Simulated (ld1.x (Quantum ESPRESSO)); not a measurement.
# Pr: generating and testing a TM potential, part 2 of 2

Task: generate the file, and judge it by its errors in other configurations, its logarithmic derivatives, its ghosts and its cutoff.

ld1.x (Quantum ESPRESSO) 7.5; PBE, scalar-relativistic. The steps go on from the part before.

### 3 Testing the new file in other configurations

Input file Pr.test.in:

```
 &input
   title='Pr', zed=59., rel=1, dft='PBE', iswitch=2,
   config='[Xe] 4f3 5d0 6s2 6p0'
 /
 &test
   file_pseudo='Pr.UPF', nconf=8,
   configts(1)='4f3 5d0 6s2 6p0',
   configts(2)='4f3 5d0 6s1 6p0',
   configts(3)='4f3 5d0 6s0 6p0',
   configts(4)='4f2 5d0 6s0 6p0',
   configts(5)='4f1 5d0 6s0 6p0',
   configts(6)='4f3 5d1 6s0 6p0',
   configts(7)='4f3 5d0 6s1.5 6p0',
   configts(8)='4f2 5d1 6s2 6p0'
 /
```

Started as:

```bash
$ ld1.x < Pr.test.in > Pr.test.out
```

Pr.test.out, the pseudopotential blocks, each with the warnings that came before it:

```text
     ---------------------- Testing the pseudopotential ----------------------

     Pr
     scalar relativistic calculation

     atomic number is 59.00   valence charge is  5.00
     dft =PBE   lsd =0 sic =0 latt =0  beta=0.20 tr2=1.0E-14
     mesh =1255 r(mesh) =  99.23220 xmin = -7.00 dx = 0.01250

     n l     nl             e AE (Ry)        e PS (Ry)    De AE-PS (Ry)
     4 3     4F   1( 3.00)       -0.09188       -0.09182       -0.00007
     3 2     5D   1( 0.00)       -0.14869       -0.14869        0.00000
     1 0     6S   1( 2.00)       -0.25442       -0.25442       -0.00000
     2 1     6P   1( 0.00)       -0.09148       -0.09148       -0.00000

     eps = 7.8E-15  iter = 16

     Etot =  -18474.668431 Ry,   -9237.334216 Ha, -251360.669225 eV
     Etotps =   -10.777293 Ry,      -5.388646 Ha,    -146.632536 eV

     Ekin =      63.849472 Ry,      31.924736 Ha,     868.716329 eV
     Encl =     -51.368046 Ry,     -25.684023 Ha,    -698.897875 eV
     Ehrt =      10.959264 Ry,       5.479632 Ha,     149.108389 eV
     Ecxc =      -3.421271 Ry,      -1.710636 Ha,     -46.548766 eV
     Epseu=     -30.796712 Ry,     -15.398356 Ha,    -419.010613 eV

     ---------------------- End of pseudopotential test ----------------------

     BEWARE! Errors in PS-KS equations
     Warning: n=1, l=0 expected 0 nodes, found 1
     Warning: n=2, l=1 expected 0 nodes, found 1
     Warning: n=3, l=2 expected 0 nodes, found 1
     ---------------------- Testing the pseudopotential ----------------------

     Pr
     scalar relativistic calculation

     atomic number is 59.00   valence charge is  5.00
     dft =PBE   lsd =0 sic =0 latt =0  beta=0.20 tr2=1.0E-14
     mesh =1255 r(mesh) =  99.23220 xmin = -7.00 dx = 0.01250

     n l     nl             e AE (Ry)        e PS (Ry)    De AE-PS (Ry)
     4 3     4F   1( 3.00)       -0.51664       -1.01202        0.49538  !
     3 2     5D   1( 0.00)       -0.53977       -0.53977        0.00000
     1 0     6S   1( 1.00)       -0.59394       -0.61756        0.02362  !
     2 1     6P   1( 0.00)       -0.38207       -0.38207        0.00000

     eps = 2.6E-15  iter = 24

     Etot =  -18474.247966 Ry,   -9237.123983 Ha, -251354.948499 eV
     Etotps =   -10.216577 Ry,      -5.108289 Ha,    -139.003617 eV
     dEtot_ae =       0.420466 Ry
     dEtot_ps =       0.560715 Ry,   Delta E=      -0.140250 Ry

     Ekin =      64.695875 Ry,      32.347938 Ha,     880.232224 eV
     Encl =     -46.989579 Ry,     -23.494790 Ha,    -639.325795 eV
     Ehrt =       7.392850 Ry,       3.696425 Ha,     100.584851 eV
     Ecxc =      -2.961198 Ry,      -1.480599 Ha,     -40.289150 eV
     Epseu=     -32.354526 Ry,     -16.177263 Ha,    -440.205747 eV

     ---------------------- End of pseudopotential test ----------------------

     ---------------------- Testing the pseudopotential ----------------------

     Pr
     scalar relativistic calculation

     atomic number is 59.00   valence charge is  5.00
     dft =PBE   lsd =0 sic =0 latt =0  beta=0.20 tr2=1.0E-14
     mesh =1255 r(mesh) =  99.23220 xmin = -7.00 dx = 0.01250

     n l     nl             e AE (Ry)        e PS (Ry)    De AE-PS (Ry)
     4 3     4F   1( 3.00)       -1.01718       -1.01202       -0.00516  !
     3 2     5D   1( 0.00)       -0.99255       -0.96227       -0.03028  !
     1 0     6S   1( 0.00)       -0.96939       -0.96939        0.00000
     2 1     6P   1( 0.00)       -0.69991       -0.80824        0.10833  !

     eps = 3.3E-15  iter =  7

     Etot =  -18473.466989 Ry,   -9236.733495 Ha, -251344.322773 eV
     Etotps =    -9.599015 Ry,      -4.799507 Ha,    -130.601247 eV
     dEtot_ae =       1.201442 Ry
     dEtot_ps =       1.178278 Ry,   Delta E=       0.023164 Ry

     Ekin =      65.313438 Ry,      32.656719 Ha,     888.634591 eV
     Encl =     -46.989579 Ry,     -23.494790 Ha,    -639.325794 eV
     Ehrt =       7.392850 Ry,       3.696425 Ha,     100.584851 eV
     Ecxc =      -2.961198 Ry,      -1.480599 Ha,     -40.289149 eV
     Epseu=     -32.354526 Ry,     -16.177263 Ha,    -440.205746 eV

     ---------------------- End of pseudopotential test ----------------------

     ---------------------- Testing the pseudopotential ----------------------

     Pr
     scalar relativistic calculation

     atomic number is 59.00   valence charge is  5.00
     dft =PBE   lsd =0 sic =0 latt =0  beta=0.20 tr2=1.0E-14
     mesh =1255 r(mesh) =  99.23220 xmin = -7.00 dx = 0.01250

     n l     nl             e AE (Ry)        e PS (Ry)    De AE-PS (Ry)
     4 3     4F   1( 2.00)       -2.18949       -2.38434        0.19485  !
     3 2     5D   1( 0.00)       -1.75753       -1.75506       -0.00247
     1 0     6S   1( 0.00)       -1.54450       -1.54450        0.00000
     2 1     6P   1( 0.00)       -1.19746       -1.19746        0.00000

     eps = 1.4E-15  iter = 10

     Etot =  -18471.881003 Ry,   -9235.940502 Ha, -251322.744337 eV
     Etotps =    -7.929671 Ry,      -3.964836 Ha,    -107.888677 eV
     dEtot_ae =       2.787428 Ry
     dEtot_ps =       2.847621 Ry,   Delta E=      -0.060193 Ry

     Ekin =      50.016121 Ry,      25.008061 Ha,     680.503994 eV
     Encl =     -34.154404 Ry,     -17.077202 Ha,    -464.694345 eV
     Ehrt =       3.708306 Ry,       1.854153 Ha,      50.454075 eV
     Ecxc =      -1.982880 Ry,      -0.991440 Ha,     -26.978459 eV
     Epseu=     -25.516814 Ry,     -12.758407 Ha,    -347.173941 eV

     ---------------------- End of pseudopotential test ----------------------

     Warning: n=4, l=3 expected 0 nodes, found 1
     ---------------------- Testing the pseudopotential ----------------------

     Pr
     scalar relativistic calculation

     atomic number is 59.00   valence charge is  5.00
     dft =PBE   lsd =0 sic =0 latt =0  beta=0.20 tr2=1.0E-14
     mesh =1255 r(mesh) =  99.23220 xmin = -7.00 dx = 0.01250

     n l     nl             e AE (Ry)        e PS (Ry)    De AE-PS (Ry)
     4 3     4F   1( 1.00)       -3.56825       -3.99147        0.42322  !
     3 2     5D   1( 0.00)       -2.63388       -2.67113        0.03726  !
     1 0     6S   1( 0.00)       -2.19671       -2.19671        0.00000
     2 1     6P   1( 0.00)       -1.77853       -1.77853        0.00000

     eps = 7.9E-15  iter =  9

     Etot =  -18469.013703 Ry,   -9234.506852 Ha, -251283.732730 eV
     Etotps =    -4.751993 Ry,      -2.375996 Ha,     -64.654158 eV
     dEtot_ae =       5.654728 Ry
     dEtot_ps =       6.025300 Ry,   Delta E=      -0.370572 Ry

     Ekin =      27.484510 Ry,      13.742255 Ha,     373.945814 eV
     Encl =     -17.997012 Ry,      -8.998506 Ha,    -244.861825 eV
     Ehrt =       0.999746 Ry,       0.499873 Ha,      13.602235 eV
     Ecxc =      -0.885388 Ry,      -0.442694 Ha,     -12.046318 eV
     Epseu=     -14.353849 Ry,      -7.176924 Ha,    -195.294064 eV

     ---------------------- End of pseudopotential test ----------------------

     ---------------------- Testing the pseudopotential ----------------------

     Pr
     scalar relativistic calculation

     atomic number is 59.00   valence charge is  5.00
     dft =PBE   lsd =0 sic =0 latt =0  beta=0.20 tr2=1.0E-14
     mesh =1255 r(mesh) =  99.23220 xmin = -7.00 dx = 0.01250

     n l     nl             e AE (Ry)        e PS (Ry)    De AE-PS (Ry)
     4 3     4F   1( 3.00)       -0.39044       -0.37245       -0.01800  !
     3 2     5D   1( 1.00)       -0.45271       -0.45541        0.00270
     1 0     6S   1( 0.00)       -0.53419       -0.51391       -0.02028  !
     2 1     6P   1( 0.00)       -0.33713       -0.32360       -0.01353  !

     eps = 4.0E-15  iter = 10

     Etot =  -18474.179924 Ry,   -9237.089962 Ha, -251354.022751 eV
     Etotps =   -10.301969 Ry,      -5.150985 Ha,    -140.165434 eV
     dEtot_ae =       0.488507 Ry
     dEtot_ps =       0.475323 Ry,   Delta E=       0.013184 Ry

     Ekin =      64.015445 Ry,      32.007723 Ha,     870.974501 eV
     Encl =     -50.102103 Ry,     -25.051052 Ha,    -681.673842 eV
     Ehrt =       9.645405 Ry,       4.822702 Ha,     131.232416 eV
     Ecxc =      -3.244289 Ry,      -1.622144 Ha,     -44.140800 eV
     Epseu=     -30.616427 Ry,     -15.308213 Ha,    -416.557710 eV

     ---------------------- End of pseudopotential test ----------------------

     ---------------------- Testing the pseudopotential ----------------------

     Pr
     scalar relativistic calculation

     atomic number is 59.00   valence charge is  5.00
     dft =PBE   lsd =0 sic =0 latt =0  beta=0.20 tr2=1.0E-14
     mesh =1255 r(mesh) =  99.23220 xmin = -7.00 dx = 0.01250

     n l     nl             e AE (Ry)        e PS (Ry)    De AE-PS (Ry)
     4 3     4F   1( 3.00)       -0.29370       -0.28555       -0.00815  !
     3 2     5D   1( 0.00)       -0.33551       -0.33096       -0.00455
     1 0     6S   1( 1.50)       -0.41889       -0.41696       -0.00193
     2 1     6P   1( 0.00)       -0.23117       -0.23096       -0.00021

     eps = 8.0E-15  iter = 25

     Etot =  -18474.500675 Ry,   -9237.250337 Ha, -251358.386778 eV
     Etotps =   -10.609834 Ry,      -5.304917 Ha,    -144.354141 eV
     dEtot_ae =       0.167757 Ry
     dEtot_ps =       0.167459 Ry,   Delta E=       0.000298 Ry

     Ekin =      63.984884 Ry,      31.992442 Ha,     870.558694 eV
     Encl =     -50.494505 Ry,     -25.247252 Ha,    -687.012737 eV
     Ehrt =      10.058698 Ry,       5.029349 Ha,     136.855556 eV
     Ecxc =      -3.302412 Ry,      -1.651206 Ha,     -44.931604 eV
     Epseu=     -30.856499 Ry,     -15.428249 Ha,    -419.824050 eV

     ---------------------- End of pseudopotential test ----------------------

     BEWARE! Errors in PS-KS equations
     ---------------------- Testing the pseudopotential ----------------------

     Pr
     scalar relativistic calculation

     atomic number is 59.00   valence charge is  5.00
     dft =PBE   lsd =0 sic =0 latt =0  beta=0.20 tr2=1.0E-14
     mesh =1255 r(mesh) =  99.23220 xmin = -7.00 dx = 0.01250

     n l     nl             e AE (Ry)        e PS (Ry)    De AE-PS (Ry)
     4 3     4F   1( 2.00)       -0.45685       -2.38434        1.92749  !
     3 2     5D   1( 1.00)       -0.22049       -0.36261        0.14212  !
     1 0     6S   1( 2.00)       -0.27981       -0.27981        0.00000
     2 1     6P   1( 0.00)       -0.09884       -0.09884        0.00000

     eps = 9.8E-15  iter = 23

     Etot =  -18474.584738 Ry,   -9237.292369 Ha, -251359.530519 eV
     Etotps =    -8.851906 Ry,      -4.425953 Ha,    -120.436311 eV
     dEtot_ae =       0.083693 Ry
     dEtot_ps =       1.925387 Ry,   Delta E=      -1.841694 Ry

     Ekin =      49.093887 Ry,      24.546944 Ha,     667.956363 eV
     Encl =     -34.154405 Ry,     -17.077202 Ha,    -464.694347 eV
     Ehrt =       3.708306 Ry,       1.854153 Ha,      50.454075 eV
     Ecxc =      -1.982880 Ry,      -0.991440 Ha,     -26.978460 eV
     Epseu=     -25.516814 Ry,     -12.758407 Ha,    -347.173944 eV

     ---------------------- End of pseudopotential test ----------------------
```

2 tests gave no usable energy difference (4f3 5d0 6s1 6p0; 4f2 5d1 6s2 6p0).

The tests as a table, with energies relative to 4f3 5d0 6s2 6p0. A star marks tests that logged a warning.

| valence configuration | charge | ΔE all-electron (eV) | error AE − PS (meV) |
| --- | --- | --- | --- |
| 4f3 5d0 6s0 6p0 | +2 | 16.346 | +315 |
| 4f2 5d0 6s0 6p0 | +3 | 37.925 | -819 |
| 4f1 5d0 6s0 6p0 * | +4 | 76.936 | -5042 |
| 4f3 5d1 6s0 6p0 | +1 | 6.646 | +179 |
| 4f3 5d0 6s1.5 6p0 | +0.5 | 2.282 | +4.1 |

### 4 Scattering by logarithmic derivatives

Taken from the files of the generation run. The phase is arctan(r·u′/u) with u = r·R, unwrapped, with energies in Ry. A pole is an energy at which the radial function vanishes at the test radius. The pseudo phase is shifted by a multiple of π to meet the all-electron one at the reference energy. Levels narrower than the energy grid can be missing from the poles. The last column is the largest difference on the grid between −1 and +1 Ry.

```tsv
channel	radius (bohr)	reference (Ry)	poles AE	poles PS	window around the reference with phases within 0.05 rad (Ry)	largest difference near zero (rad)
s	3.92	-0.25	0.83	-0.05, 1.03	below -0.1	3.103
p	3.92	-0.09	-1.55, 1.59	0.73, 2.97	-1.3 to 0.1	0.366
d	3.92	-0.15	0.16, 3.04	0.16, 2.99	below 4.2	0.001
f	3.92	-0.09	-0.07, 1.96	-0.07, 1.98	below 3.0	0.013
```

Phases (rad) along the scan:

```
E (Ry)    s AE    s PS    d AE    d PS
 -2.00   1.363   1.357   1.384   1.384
 -1.52   1.316   1.310   1.353   1.353
 -1.04   1.224   1.214   1.296   1.296
 -0.56   0.916   0.901   1.124   1.124
 -0.08  -0.829  -0.996  -1.161  -1.161
  0.40  -1.436  -4.527  -1.709  -1.709
  0.88  -1.581  -4.684  -1.962  -1.963
  1.36  -1.670  -4.766  -3.148  -3.162
  1.84  -1.776  -4.841  -4.389  -4.395
  2.32  -2.037  -4.958  -4.597  -4.601
  2.80  -3.602  -5.357  -4.683  -4.687
  3.28  -4.423  -7.209  -4.740  -4.748
  3.76  -4.579  -7.645  -4.796  -4.812
  4.24  -4.647  -7.758  -4.875  -4.925
  4.72  -4.689  -7.815  -5.072  -5.491
```

### 5 Plane-wave convergence, by spherical Bessel functions

This step uses the generator's waves and projectors in a separate script. Basis: spherical Bessel functions vanishing at 20 bohr, q² up to the cutoff; potential fixed at the reference.

All-electron valence levels (Ry): 6s -0.2544, 6p -0.0915, 5d -0.1487, 4f -0.0919. The lowest levels of each channel (Ry) by cutoff; the last column sums, over occupied levels, occupation times the distance from the level at 400 Ry. A positive value at high cutoff is not a bound level.

```
cutoff (Ry)     s #1     s #2     p #1     p #2     d #1     f #1  Σ f·Δε (mRy)
          8  -5.3812  -0.2531  -1.4429  -0.0908  -0.1381   0.0877         541.2
         18  -7.0411  -0.2542  -3.1674  -0.0914  -0.1487   0.0877         538.8
         35  -7.3170  -0.2544  -3.6580  -0.0914  -0.1487   0.0877         538.4
         55  -7.3191  -0.2544  -3.6719  -0.0914  -0.1487   0.0876         538.3
         80  -7.3198  -0.2544  -3.6722  -0.0914  -0.1487   0.0876         538.2
        120  -7.3199  -0.2544  -3.6724  -0.0914  -0.1487   0.0873         537.3
        200  -7.3199  -0.2544  -3.6724  -0.0914  -0.1487  -0.0838          24.1
        230  -7.3199  -0.2544  -3.6724  -0.0914  -0.1487  -0.0909           2.8
        260  -7.3199  -0.2544  -3.6724  -0.0914  -0.1487  -0.0916           0.5
        350  -7.3199  -0.2544  -3.6724  -0.0914  -0.1487  -0.0917           0.2
        400  -7.3199  -0.2544  -3.6724  -0.0914  -0.1487  -0.0918           0.0
```

The sum stays within 10 mRy from 230 Ry and within 1 mRy from 260 Ry. The sum leaves out empty levels, which can need more. Ghost test: ghost states, bound below the all-electron valence or empty levels of the same l: s at -99.6 eV, p at -50.0 eV.

### 6 Summary of results

The summary covers parts 1 to 2.

| quantity | value |
| --- | --- |
| cutoffs for 10 and 1 mRy, occupied levels | 230 Ry and 260 Ry |
| bound ghosts | s at -99.59 eV, p at -49.97 eV |
| largest test error (AE − PS) | -5042 meV, for 4f1 5d0 6s0 6p0 (one of 3 tests with a warning) (2 tests unsolved) |
| largest phase difference near zero energy, channels read | 3.103 rad |

What this shows: It has a bound ghost (s, p), a state that the atom doesn't have, and that rules the file out. By total energies transferability is poor: the largest error is 5042 meV on 76.9 eV, for 4f1 5d0 6s0 6p0. That test lies far up in energy; among those under 40 eV, nearer to bonding, the largest error is 819 meV. Of the tests 2 gave no usable energy difference, which is a warning in itself. The potential is very hard: the looser tolerance needs 230 Ry. The slowest occupied level is 4f: taken alone it needs 230 Ry to come within 1 mRy, against 10 Ry for 6s. Near zero energy the largest phase difference among the channels read is 3.10 rad, in the s channel. A step near π is an extra or missing state, not a misfit of shape. The pseudo curves have a pole with no partner nearby in the atom's: s at -0.05 Ry. All of this concerns the isolated atom, not yet a solid.

Cost: the run behind this took 4.6 s (wall time) on one thread of AMD EPYC 7R43. The machine was shared with other jobs.
